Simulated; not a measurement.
# CoO: energy against volume, part 2 of 3

The task, for CoO: follow energy and moments against volume.

DFT PBE+U, scalar-relativistic, plane waves, PAW.

**4. V/V0 = 0.92, start: ferromagnetic**

Input file input.yaml:

```yaml
crystal:
  lattice:
    - [2.5883032854, 0.0, 0.0]
    - [0.0, 2.5883032854, 0.0]
    - [0.0, 0.0, 2.5883032854]
  atoms:
    - { symbol: Co, position: [0.0, 0.0, 0.0], spin: 3.0 }
    - { symbol: O, position: [0.5, 0.5, 0.5] }
basis:
  ecutwfc: 420
kpoints:
  mp_grid: { grid: [10, 10, 10] }
hamiltonian:
  xc: pbe
  hubbard: { sites: [{ species: Co, l: d, u_eff: 3.32 }] }
scf:
  occupations: { method: gaussian, width: 0.02 }
output:
  forces: true
  stress: true
  eigenvalues: true
  populations: true
magnetization:
  spin_polarized: true
```

Run with:

```console
$ dft run input.yaml --threads 1 --pin off --max-ram 2560MiB --backend cpu --events-out ev --progress --plain --runs-dir out
```

Log:

```text
Warning: RAYON_NUM_THREADS=1 ignored (pool sized by the plan → 1); use --threads N
Co: projections on atomic orbitals take those of the free atom [Ne] 3s2 3p6 3d7 4s2, of charge +0.00 (hamiltonian.pseudopotentials.projection_atoms); the dataset's partial waves leave at most 1.4e-6 of an orbital's norm unspanned inside its sphere
O: projections on atomic orbitals take those of the free atom [He] 2s2 2p4, of charge +0.00 (hamiltonian.pseudopotentials.projection_atoms); the dataset's partial waves leave at most 1.9e-8 of an orbital's norm unspanned inside its sphere
Engine: dft, x86_64-unknown-linux-gnu
Pseudopotentials: kind: paw
Pseudopotential: Co, paw, valence charge 17, recommended cutoff 420 eV (normal), Co.paw
Pseudopotential: O, paw, valence charge 6, recommended cutoff 420 eV (normal), O.paw
Functional definition: PBE
  parameter kappa = 0.804
  parameter beta = 0.06672455060314922
  exchange = pbe_x(kappa = kappa, mu = beta*pi^2/3)
  correlation = pbe_c(beta = beta)
Crystal: 2 atoms, lattice volume = 17.340 Å³
Basis set: ecut = 420 eV, 341 PW (Γ), exchange–correlation on 36×36×36 points (8 copies of the dense FFT grid, shifted against one another)
Bands: 17, of which v1, the nominal top of the filled ones, is band 12 counted from 1 (11 counted from 0)
Symmetry: 48 space group operations
Space group: Pm-3m (ITA 221), of the structure as read, at distance tolerance 2.6e-5 Å
Magnetic group: BNS 221.92 (UNI 1594), of the structure as read, at distance tolerance 2.6e-5 Å
k-points: 56 of 1000
Non-local potential: Co, projectors of the file, l = 0: 3, l = 1: 2, l = 2: 3, l = 3: 1
Non-local potential: O, projectors of the file, l = 0: 2, l = 1: 2, l = 2: 1
PAW form: soft (Blöchl's): semilocal exchange-correlation on the pseudo side does not see the compensation charge
PAW one-centre angular grid: Co, 590 points (default); XC on 64 Gauss nodes
PAW one-centre angular grid: O, 110 points (default); XC on 64 Gauss nodes
Initial density: superposition of atomic densities (chi_scale 0.1, normalization cell, long waves kept (reshape's long-wave potential 0.00 eV rms))
Starting moments: Σ|m| = 3 μB on 1 of 2 sites
Initial wavefunctions: pseudopotential atomic-orbital guess
Functional: x = pbe(κ = 0.804, μ = 0.2195149727645171), c = pbe(β = 0.06672455060314922)
SCF iter   1: F=—  HF=-5692.323604 eV  |F-HF|=—  |Δ(HF+E_count)|=         —  Δρ=4.88e-1 (↑1.62e-1 ↓4.88e-1)  dr2=5.16e1  dr2_m=7.28e0  M=0.807 μB ∫|m|=0.861 μB  β_m=0.30  ethr=3.10e-3  ⟨swp⟩=5.0  Hψ=8373  notcnv=0
preconditioner: auto → none  [metal: Δε(μ)=0.006 eV  Ē_g=15.534 eV  σ=0.020 eV  W_gap=0.16  n_scr=6 (ndim 8)  ℏωp=34.5 eV  f_vac=0.000  D(μ)=3.22/eV (n_scr^D=56)  sad-step TF]
SCF iter   2: F=—  HF=-5689.989164 eV  |F-HF|=—  |Δ(HF+E_count)|=    2.33e0  Δρ=1.77e-1 (↑9.36e-2 ↓1.77e-1)  dr2=4.91e0  dr2_m=1.03e0  M=3.002 μB ∫|m|=3.002 μB  β_m=1.00  ethr=3.10e-3  ⟨swp⟩=3.0  Hψ=5084  notcnv=0  defer=130
SCF iter   3: F=—  HF=-5689.187655 eV  |F-HF|=—  |Δ(HF+E_count)|=   8.02e-1  Δρ=6.44e-2 (↑6.44e-2 ↓5.51e-2)  dr2=1.23e0  dr2_m=2.39e-2  M=3.000 μB ∫|m|=3.010 μB  β_m=0.30  ethr=3.10e-3  ⟨swp⟩=2.9  Hψ=4690  notcnv=0  defer=102
SCF iter   4: F=—  HF=-5689.403226 eV  |F-HF|=—  |Δ(HF+E_count)|=   2.16e-1  Δρ=3.56e-2 (↑1.73e-2 ↓3.56e-2)  dr2=3.38e-2  dr2_m=7.58e-2  M=3.000 μB ∫|m|=3.012 μB  β_m=0.30  ethr=3.10e-3  ⟨swp⟩=2.4  Hψ=4155  notcnv=0  defer=100
Mixer restart at iter 4: flushing history
spin-set hold released at iteration 4 (site moments contracting): the magnetisation degrees of freedom join the quasi-Newton model from the next iteration; the mixer history was flushed
SCF iter   5: F=—  HF=-5689.790359 eV  |F-HF|=—  |Δ(HF+E_count)|=   3.87e-1  Δρ=3.66e-2 (↑1.58e-2 ↓3.66e-2)  dr2=6.16e-2  dr2_m=5.86e-2  M=3.000 μB ∫|m|=3.016 μB  β_m=0.30  ethr=1.47e-4  ⟨swp⟩=2.2  Hψ=3507  notcnv=0  defer=98
SCF iter   6: F=—  HF=-5690.046358 eV  |F-HF|=—  |Δ(HF+E_count)|=   2.56e-1  Δρ=3.10e-2 (↑1.05e-2 ↓3.10e-2)  dr2=3.30e-2  dr2_m=4.03e-2  M=3.000 μB ∫|m|=3.015 μB  β_m=0.46  ethr=1.47e-4  ⟨swp⟩=2.2  Hψ=2741  notcnv=0  defer=98
SCF iter   7: F=—  HF=-5690.544789 eV  |F-HF|=—  |Δ(HF+E_count)|=   4.98e-1  Δρ=1.11e-2 (↑3.76e-3 ↓1.11e-2)  dr2=3.16e-2  dr2_m=2.27e-3  M=3.000 μB ∫|m|=3.012 μB  β_m=0.49  ethr=1.44e-4  ⟨swp⟩=2.2  Hψ=4166  notcnv=0  defer=98
SCF iter   8: F=—  HF=-5690.543584 eV  |F-HF|=—  |Δ(HF+E_count)|=   1.20e-3  Δρ=3.96e-3 (↑1.64e-3 ↓3.96e-3)  dr2=1.32e-3  dr2_m=1.15e-3  M=3.000 μB ∫|m|=3.012 μB  β_m=0.74  ethr=1.37e-4  ⟨swp⟩=2.1  Hψ=3213  notcnv=0  defer=98
SCF iter   9: F=—  HF=-5690.544116 eV  |F-HF|=—  |Δ(HF+E_count)|=   5.32e-4  Δρ=2.86e-3 (↑4.32e-4 ↓2.86e-3)  dr2=1.47e-3  dr2_m=2.60e-4  M=3.000 μB ∫|m|=3.012 μB  β_m=0.79  ethr=5.75e-6  ⟨swp⟩=1.9  Hψ=2530  notcnv=0  defer=98
SCF iter  10: F=—  HF=-5690.543598 eV  |F-HF|=—  |Δ(HF+E_count)|=   5.18e-4  Δρ=9.65e-4 (↑1.97e-4 ↓9.65e-4)  dr2=2.28e-5  dr2_m=3.93e-5  M=3.000 μB ∫|m|=3.011 μB  β_m=0.74  ethr=5.75e-6  ⟨swp⟩=2.2  Hψ=2521  notcnv=0  defer=98
SCF iter  11: F=—  HF=-5690.543777 eV  |F-HF|=—  |Δ(HF+E_count)|=   1.79e-4  Δρ=6.30e-4 (↑4.24e-5 ↓6.30e-4)  dr2=1.29e-5  dr2_m=1.51e-5  M=3.000 μB ∫|m|=3.011 μB  β_m=0.75  ethr=9.90e-8  ⟨swp⟩=2.2  Hψ=2940  notcnv=0  defer=98
SCF iter  12: F=—  HF=-5690.543885 eV  |F-HF|=—  |Δ(HF+E_count)|=   1.08e-4  Δρ=1.68e-4 (↑3.11e-5 ↓1.68e-4)  dr2=6.31e-7  dr2_m=1.22e-6  M=3.000 μB ∫|m|=3.011 μB  β_m=0.88  ethr=5.61e-8  ⟨swp⟩=2.4  Hψ=2886  notcnv=0  defer=98
iter 13 met the thresholds in force, and the SCF goes on: an eigenvalue changes by 0.11 meV, over its tolerance of 0.07 meV (output.eigenvalues, Limitations)
SCF iter  13: F=-5690.543894 eV  HF=-5690.543894 eV  |F-HF|=6.18e-9  |Δ(HF+E_count)|=   9.15e-6  Δρ=7.73e-6 (↑4.64e-6 ↓7.73e-6)  dr2=3.42e-9  dr2_m=4.56e-9  M=3.000 μB ∫|m|=3.011 μB  β_m=0.94  ethr=4.35e-10  ⟨swp⟩=5.4  Hψ=8373  notcnv=0
SCF iter  14: F=-5690.543894 eV  HF=-5690.543894 eV  |F-HF|=2.40e-10  |Δ(HF+E_count)|=   9.41e-9  Δρ=1.49e-6 (↑5.77e-7 ↓1.49e-6)  dr2=4.20e-10  dr2_m=1.01e-10  M=3.000 μB ∫|m|=3.011 μB  ethr=1.49e-11  ⟨swp⟩=1.6  Hψ=5421  notcnv=0
SCF 1 converged in 14 iterations: F = -5690.543894 eV  dr2 = 4.20e-10
Symmetry: 8 space group operations
k-points: 162 of 1000
Initial density: read from a saved state, or passed on in memory by an earlier SCF of this step, an earlier step, the calling program or the single point that the run made first
Starting moments: Σ|m| = 3 μB on 1 of 2 sites; this step starts from the density that it was given
Initial wavefunctions: those read from a saved state, or passed on in memory by an earlier step or the calling program
iter 1 solved again at ethr=1.83e-12 eV; its pass at ethr=4.35e-6 eV (dr2=4.20e-10 eV) is discarded
SCF iter   1: F=—  HF=-5690.543894 eV  |F-HF|=—  |Δ(HF+E_count)|=         —  Δρ=1.49e-6 (↑5.77e-7 ↓1.49e-6)  dr2=4.20e-10  dr2_m=1.01e-10  M=3.000 μB ∫|m|=3.011 μB  ethr=1.83e-12  ⟨swp⟩=1.0  Hψ=33283  notcnv=0
preconditioner: auto → none  [insulator: Δε(μ)=1.416 eV  Ē_g=15.569 eV  σ=0.020 eV  W_gap=1.00  n_scr=6 (ndim 8)  ℏωp=34.5 eV  f_vac=0.000  D(μ)=0.00/eV (n_scr^D=0)  ε∞_Penn≈5.9]
an SCF along what the orbitals of the run's state read of its open shells (or to have them read: on a GPU, or by another smearing), with 40 of the crystal's symmetry operations given up (162 k-points in place of 56), reached no lower state that the run goes on to. This is no proof of a minimum
SCF converged after 14 iterations
an eigenvalue changed by more than its tolerance at an iteration that met the thresholds in force, so the SCF went on 1 time: the last check found none over its tolerance
Magnetization: 3.0000 μB (13.0000 up, 10.0000 down)
Absolute magnetization: 3.0091 μB (∫|ρ↑−ρ↓|, with the PAW one-centre terms)
Spin contamination: 0.0033 ħ² per cell (⟨S²⟩ above its minimum at these occupations)
Per-site moments (μB) at R_I (Å): [(2.585646555769254, 0.9246337641152386), (0.31157837434993635, 0.9246337641152386)]
Free energy (F): -5690.543894 eV
Harris-Foulkes:  -5690.543894 eV  (|F-HF|=2.40e-10)
Internal energy: -5690.543894 eV  (E = F + TS)
E sigma→0 (E₀):  -5690.543894 eV
Fermi energy:    15.995556 eV
--- Per-component energies (eV) ---
  E_band       = -275.124218
  E_kinetic    = 619.272599
  E_local      = -3221.964565  (includes V_loc(G=0)·N_el)
  E_nonlocal   = 514.324912
  E_hartree    = 1323.860262
  E_xc         = -229.623308
  E_vxc        = -295.145443  (∫ρ·V_xc dr)
  E_hubbard    = 0.638513  (on-site DFT+U / exact-exchange correction)
  E_vhub       = -10.884999  (the Hubbard potential's part of the band-sum identity)
  E_paw        = -1676.942450  (= ΣΔE_a)
  E_vpaw       = -528.450750  (= ΣTr[D̂ρ^β])
  E_aug_tail   = 0.002679  (compensation charges beyond the density's cutoff)
  E_ewald      = -3020.112536
  E_smearing   = -0.000000  (= −TS)
  E_closure    = -0.000000  (closes the sum)
  Σ components = -5690.543894   (vs F -5690.543894, Δ=0.00e0)
--- Forces (eV/Å), atoms counted from 1 ---
  atom   1  Co    -0.00000000     0.00000000     0.00000000
  atom   2  O      0.00000000    -0.00000000    -0.00000000
  max |Σ_I F_I| component: 2.96e-30 eV/Å
--- Stress (GPa, compression-positive) ---
       18.031902       0.000000       0.000000
        0.000000      18.031902       0.000000
       -0.000000       0.000000      18.031902
  P = ⅓ Tr σ = 18.0319 GPa (180.319 kbar)
--- Band table (eV; the first three rows and the last of 112) ---
  k-point 0 ↑: bands = ["-81.5996", "-44.8189", "-44.8189", "-44.8189", "-4.4477", "9.8075", "9.8075", "11.0338", "11.0338", "11.0338", "13.3753", "13.3753", "13.3753", "16.7033", "31.4070", "31.4070", "35.9733"]
  k-point 1 ↑: bands = ["-81.5986", "-44.8295", "-44.8181", "-44.8181", "-4.3348", "9.7410", "9.8401", "10.8211", "10.8211", "11.0410", "12.7534", "13.6270", "13.6270", "17.4313", "30.7980", "31.4607", "35.7803"]
  k-point 2 ↑: bands = ["-81.5961", "-44.8571", "-44.8157", "-44.8157", "-4.0215", "9.1917", "9.9266", "10.3881", "10.3881", "11.0598", "12.1703", "14.1683", "14.1683", "18.7207", "29.2824", "31.6201", "35.2067"]
  k-point 55 ↓: bands = ["-78.3569", "-41.7703", "-41.7703", "-41.7703", "-0.6792", "9.9942", "9.9942", "9.9942", "14.4062", "14.4062", "19.0452", "19.0452", "19.0452", "22.9655", "22.9655", "22.9655", "32.1280"]
Occupation matrices written to <dir>
--- Löwdin populations: 2 sites ---
  site symbol       q [e]    m [muB]
     0     Co     15.8531     2.6241
     1      O      7.0103     0.3730
  spilling = 0.005938 (of n_electrons = 23.000000)
```

Run time: 3.4 s. Hardware: 1 thread of AMD EPYC 9R45 (Zen 5), shared host; peak memory 0.5 GiB.

This run gives -2845.2719 eV/atom at zero smearing, pressure 18.03 GPa and a gap of 1.42 eV on the mesh. Site moments in spheres: Co +2.59, O +0.31 μB; cell moment 3.00 μB.

**5. V/V0 = 0.96, start: ferromagnetic**

input.yaml, as its differences from that of step 4:

```diff
@@ -2,5 +2,5 @@
   lattice:
-    - [2.5883032854, 0.0, 0.0]
-    - [0.0, 2.5883032854, 0.0]
-    - [0.0, 0.0, 2.5883032854]
+    - [2.6252840429, 0.0, 0.0]
+    - [0.0, 2.6252840429, 0.0]
+    - [0.0, 0.0, 2.6252840429]
   atoms:
```

Run with:

```console
$ dft run input.yaml --threads 1 --pin off --max-ram 2560MiB --backend cpu --events-out ev --progress --plain --runs-dir out
```

Log:

```text
[... 61 lines left out ...]
SCF converged after 19 iterations
Magnetization: 3.0000 μB (13.0000 up, 10.0000 down)
Absolute magnetization: 3.0093 μB (∫|ρ↑−ρ↓|, with the PAW one-centre terms)
Spin contamination: 0.0034 ħ² per cell (⟨S²⟩ above its minimum at these occupations)
Per-site moments (μB) at R_I (Å): [(2.6004126277001656, 0.937844602736793), (0.3016349085933395, 0.937844602736793)]
Free energy (F): -5690.604206 eV
Harris-Foulkes:  -5690.604206 eV  (|F-HF|=2.62e-9)
Internal energy: -5690.604206 eV  (E = F + TS)
E sigma→0 (E₀):  -5690.604206 eV
Fermi energy:    14.939334 eV
--- Per-component energies (eV) ---
  E_band       = -293.789287
  E_kinetic    = 617.395270
  E_local      = -3286.689206  (includes V_loc(G=0)·N_el)
  E_nonlocal   = 513.879211
  E_hartree    = 1347.382341
  E_xc         = -229.069928
  E_vxc        = -294.374383  (∫ρ·V_xc dr)
  E_hubbard    = 0.616537  (on-site DFT+U / exact-exchange correction)
  E_vhub       = -10.912745  (the Hubbard potential's part of the band-sum identity)
  E_paw        = -1676.551001  (= ΣΔE_a)
  E_vpaw       = -527.852901  (= ΣTr[D̂ρ^β])
  E_aug_tail   = 0.002643  (compensation charges beyond the density's cutoff)
  E_ewald      = -2977.570073
  E_smearing   = -0.000000  (= −TS)
  E_closure    = -0.000000  (closes the sum)
  Σ components = -5690.604206   (vs F -5690.604206, Δ=0.00e0)
--- Forces (eV/Å), atoms counted from 1 ---
  atom   1  Co     0.00000000     0.00000000    -0.00000000
  atom   2  O      0.00000000    -0.00000000    -0.00000000
  max |Σ_I F_I| component: 1.95e-29 eV/Å
--- Stress (GPa, compression-positive) ---
        8.033197       0.000000       0.000000
       -0.000000       8.033197       0.000000
        0.000000       0.000000       8.033197
  P = ⅓ Tr σ = 8.0332 GPa (80.332 kbar)
--- Band table (eV; the first three rows and the last of 112) ---
  k-point 0 ↑: bands = ["-82.5016", "-45.7252", "-45.7252", "-45.7252", "-4.9389", "9.0448", "9.0448", "10.1008", "10.1008", "10.1008", "12.6292", "12.6292", "12.6292", "15.5014", "30.2404", "30.2404", "34.4171"]
  k-point 1 ↑: bands = ["-82.5008", "-45.7341", "-45.7244", "-45.7244", "-4.8339", "8.9933", "9.0746", "9.9193", "9.9193", "10.1073", "11.9714", "12.8488", "12.8488", "16.2519", "29.5633", "30.3040", "34.2489"]
  k-point 2 ↑: bands = ["-82.4987", "-45.7574", "-45.7225", "-45.7225", "-4.5432", "8.5108", "9.1535", "9.5355", "9.5355", "10.1245", "11.3336", "13.3373", "13.3373", "17.5356", "27.9793", "30.4927", "33.7404"]
  k-point 55 ↓: bands = ["-79.2596", "-42.6570", "-42.6570", "-42.6570", "-1.4469", "9.4521", "9.4521", "9.4521", "13.4221", "13.4221", "18.0374", "18.0374", "18.0374", "21.9452", "21.9452", "21.9452", "30.4583"]
Occupation matrices written to <dir>
--- Löwdin populations: 2 sites ---
  site symbol       q [e]    m [muB]
     0     Co     15.8497     2.6388
     1      O      7.0116     0.3585
  spilling = 0.006027 (of n_electrons = 23.000000)
```

It took 3.6 s on 1 thread of AMD EPYC 9R45 (Zen 5), shared host; peak memory 0.51 GiB.

This run gives -2845.3021 eV/atom at zero smearing, pressure 8.03 GPa and a gap of 1.12 eV on the mesh. Site moments in spheres: Co +2.60, O +0.30 μB; cell moment 3.00 μB.

**6. V/V0 = 1.04, start: ferromagnetic**

input.yaml, as its differences from that of step 5:

```diff
@@ -2,5 +2,5 @@
   lattice:
-    - [2.6252840429, 0.0, 0.0]
-    - [0.0, 2.6252840429, 0.0]
-    - [0.0, 0.0, 2.6252840429]
+    - [2.6962717881, 0.0, 0.0]
+    - [0.0, 2.6962717881, 0.0]
+    - [0.0, 0.0, 2.6962717881]
   atoms:
```

Run with:

```console
$ dft run input.yaml --threads 1 --pin off --max-ram 2560MiB --backend cpu --events-out ev --progress --plain --runs-dir out
```

Log:

```text
[... 58 lines left out ...]
SCF converged after 16 iterations
Magnetization: 3.0000 μB (13.0000 up, 10.0000 down)
Absolute magnetization: 3.0105 μB (∫|ρ↑−ρ↓|, with the PAW one-centre terms)
Spin contamination: 0.0035 ħ² per cell (⟨S²⟩ above its minimum at these occupations)
Per-site moments (μB) at R_I (Å): [(2.6266484220564217, 0.9632039439007808), (0.2842217094083772, 0.9632039439007808)]
Free energy (F): -5690.606896 eV
Harris-Foulkes:  -5690.606896 eV  (|F-HF|=8.09e-10)
Internal energy: -5690.606896 eV  (E = F + TS)
E sigma→0 (E₀):  -5690.606896 eV
Fermi energy:    13.089262 eV
--- Per-component energies (eV) ---
  E_band       = -327.113452
  E_kinetic    = 614.184726
  E_local      = -3407.205568  (includes V_loc(G=0)·N_el)
  E_nonlocal   = 513.267603
  E_hartree    = 1391.781507
  E_xc         = -228.077674
  E_vxc        = -292.992287  (∫ρ·V_xc dr)
  E_hubbard    = 0.578407  (on-site DFT+U / exact-exchange correction)
  E_vhub       = -10.961513  (the Hubbard potential's part of the band-sum identity)
  E_paw        = -1675.962010  (= ΣΔE_a)
  E_vpaw       = -526.970611  (= ΣTr[D̂ρ^β])
  E_aug_tail   = 0.002389  (compensation charges beyond the density's cutoff)
  E_ewald      = -2899.176275
  E_smearing   = -0.000000  (= −TS)
  E_closure    = 0.000000  (closes the sum)
  Σ components = -5690.606896   (vs F -5690.606896, Δ=0.00e0)
--- Forces (eV/Å), atoms counted from 1 ---
  atom   1  Co    -0.00000000     0.00000000     0.00000000
  atom   2  O      0.00000000    -0.00000000     0.00000000
  max |Σ_I F_I| component: 1.08e-29 eV/Å
--- Stress (GPa, compression-positive) ---
       -6.415497       0.000000       0.000000
        0.000000      -6.415497       0.000000
        0.000000       0.000000      -6.415497
  P = ⅓ Tr σ = -6.4155 GPa (-64.155 kbar)
--- Band table (eV; the first three rows and the last of 112) ---
  k-point 0 ↑: bands = ["-84.1144", "-47.3442", "-47.3442", "-47.3442", "-5.8220", "7.6704", "7.6704", "8.4355", "8.4355", "8.4355", "11.3055", "11.3055", "11.3055", "13.4041", "28.1575", "28.1575", "31.6554"]
  k-point 1 ↑: bands = ["-84.1138", "-47.3507", "-47.3437", "-47.3437", "-5.7309", "7.6430", "7.6955", "8.2997", "8.2997", "8.4410", "10.5787", "11.4771", "11.4771", "14.2029", "27.3481", "28.2360", "31.5212"]
  k-point 2 ↑: bands = ["-84.1125", "-47.3676", "-47.3423", "-47.3423", "-5.4799", "7.2802", "7.7616", "7.9962", "7.9962", "8.4555", "9.8521", "11.8780", "11.8780", "15.4666", "25.6530", "28.4706", "31.1148"]
  k-point 55 ↓: bands = ["-80.8711", "-44.2446", "-44.2446", "-44.2446", "-2.8087", "8.4846", "8.4846", "8.4846", "11.6687", "11.6687", "16.2472", "16.2472", "16.2472", "20.1377", "20.1377", "20.1377", "27.5015"]
Occupation matrices written to <dir>
--- Löwdin populations: 2 sites ---
  site symbol       q [e]    m [muB]
     0     Co     15.8457     2.6640
     1      O      7.0116     0.3332
  spilling = 0.006203 (of n_electrons = 23.000000)
```

Wall time 3.5 s (1 thread of AMD EPYC 9R45 (Zen 5), shared host); peak memory 0.53 GiB.

Result: -2845.3034 eV/atom at zero smearing, pressure -6.42 GPa and a gap of 0.63 eV on the mesh. Site moments in spheres: Co +2.63, O +0.28 μB; cell moment 3.00 μB.

**7. V/V0 = 1.1, start: ferromagnetic**

input.yaml, as its differences from that of step 6:

```diff
@@ -2,5 +2,5 @@
   lattice:
-    - [2.6962717881, 0.0, 0.0]
-    - [0.0, 2.6962717881, 0.0]
-    - [0.0, 0.0, 2.6962717881]
+    - [2.7471568069, 0.0, 0.0]
+    - [0.0, 2.7471568069, 0.0]
+    - [0.0, 0.0, 2.7471568069]
   atoms:
```

Run with:

```console
$ dft run input.yaml --threads 1 --pin off --max-ram 2560MiB --backend cpu --events-out ev --progress --plain --runs-dir out
```

Log:

```text
[... 61 lines left out ...]
SCF converged after 19 iterations
Magnetization: 3.0000 μB (13.0000 up, 10.0000 down)
Absolute magnetization: 3.0109 μB (∫|ρ↑−ρ↓|, with the PAW one-centre terms)
Spin contamination: 0.0036 ħ² per cell (⟨S²⟩ above its minimum at these occupations)
Per-site moments (μB) at R_I (Å): [(2.6436976007507074, 0.9813818779688309), (0.2731277965211043, 0.9813818779688309)]
Free energy (F): -5690.534310 eV
Harris-Foulkes:  -5690.534310 eV  (|F-HF|=3.41e-9)
Internal energy: -5690.534310 eV  (E = F + TS)
E sigma→0 (E₀):  -5690.534310 eV
Fermi energy:    11.895421 eV
--- Per-component energies (eV) ---
  E_band       = -349.140683
  E_kinetic    = 612.175698
  E_local      = -3490.688900  (includes V_loc(G=0)·N_el)
  E_nonlocal   = 512.979814
  E_hartree    = 1422.983060
  E_xc         = -227.421055
  E_vxc        = -292.077973  (∫ρ·V_xc dr)
  E_hubbard    = 0.554104  (on-site DFT+U / exact-exchange correction)
  E_vhub       = -10.992979  (the Hubbard potential's part of the band-sum identity)
  E_paw        = -1675.644013  (= ΣΔE_a)
  E_vpaw       = -526.505843  (= ΣTr[D̂ρ^β])
  E_aug_tail   = 0.002412  (compensation charges beyond the density's cutoff)
  E_ewald      = -2845.475431
  E_smearing   = -0.000000  (= −TS)
  E_closure    = -0.000000  (closes the sum)
  Σ components = -5690.534310   (vs F -5690.534310, Δ=0.00e0)
--- Forces (eV/Å), atoms counted from 1 ---
  atom   1  Co    -0.00000000     0.00000000    -0.00000000
  atom   2  O      0.00000000     0.00000000    -0.00000000
  max |Σ_I F_I| component: 2.55e-29 eV/Å
--- Stress (GPa, compression-positive) ---
      -13.760170       0.000000      -0.000000
        0.000000     -13.760170       0.000000
        0.000000       0.000000     -13.760170
  P = ⅓ Tr σ = -13.7602 GPa (-137.602 kbar)
--- Band table (eV; the first three rows and the last of 112) ---
  k-point 0 ↑: bands = ["-85.1819", "-48.4150", "-48.4150", "-48.4150", "-6.4119", "6.7527", "6.7527", "7.3353", "7.3353", "7.3353", "10.4349", "10.4349", "10.4349", "12.0539", "26.7805", "26.7805", "29.8300"]
  k-point 1 ↑: bands = ["-85.1813", "-48.4201", "-48.4145", "-48.4145", "-6.3299", "6.7388", "6.7748", "7.2239", "7.2239", "7.3402", "9.6588", "10.5810", "10.5810", "12.8920", "25.8763", "26.8673", "29.7202"]
  k-point 2 ↑: bands = ["-85.1803", "-48.4335", "-48.4135", "-48.4135", "-6.1049", "6.4536", "6.8331", "6.9671", "6.9671", "7.3530", "8.8849", "10.9301", "10.9301", "14.1339", "24.1195", "27.1276", "29.3774"]
  k-point 55 ↓: bands = ["-81.9376", "-45.2980", "-45.2980", "-45.2980", "-3.7023", "7.8418", "7.8418", "7.8418", "10.5123", "10.5123", "15.0669", "15.0669", "15.0669", "18.9513", "18.9513", "18.9513", "25.5626"]
Occupation matrices written to <dir>
--- Löwdin populations: 2 sites ---
  site symbol       q [e]    m [muB]
     0     Co     15.8447     2.6801
     1      O      7.0097     0.3172
  spilling = 0.006329 (of n_electrons = 23.000000)
```

It took 3.6 s on 1 thread of AMD EPYC 9R45 (Zen 5), shared host; peak memory 0.53 GiB.

Read-out: -2845.2672 eV/atom at zero smearing, pressure -13.76 GPa and a gap of 0.32 eV on the mesh. Site moments in spheres: Co +2.64, O +0.27 μB; cell moment 3.00 μB.

(Part 2 of 3 ends here.)
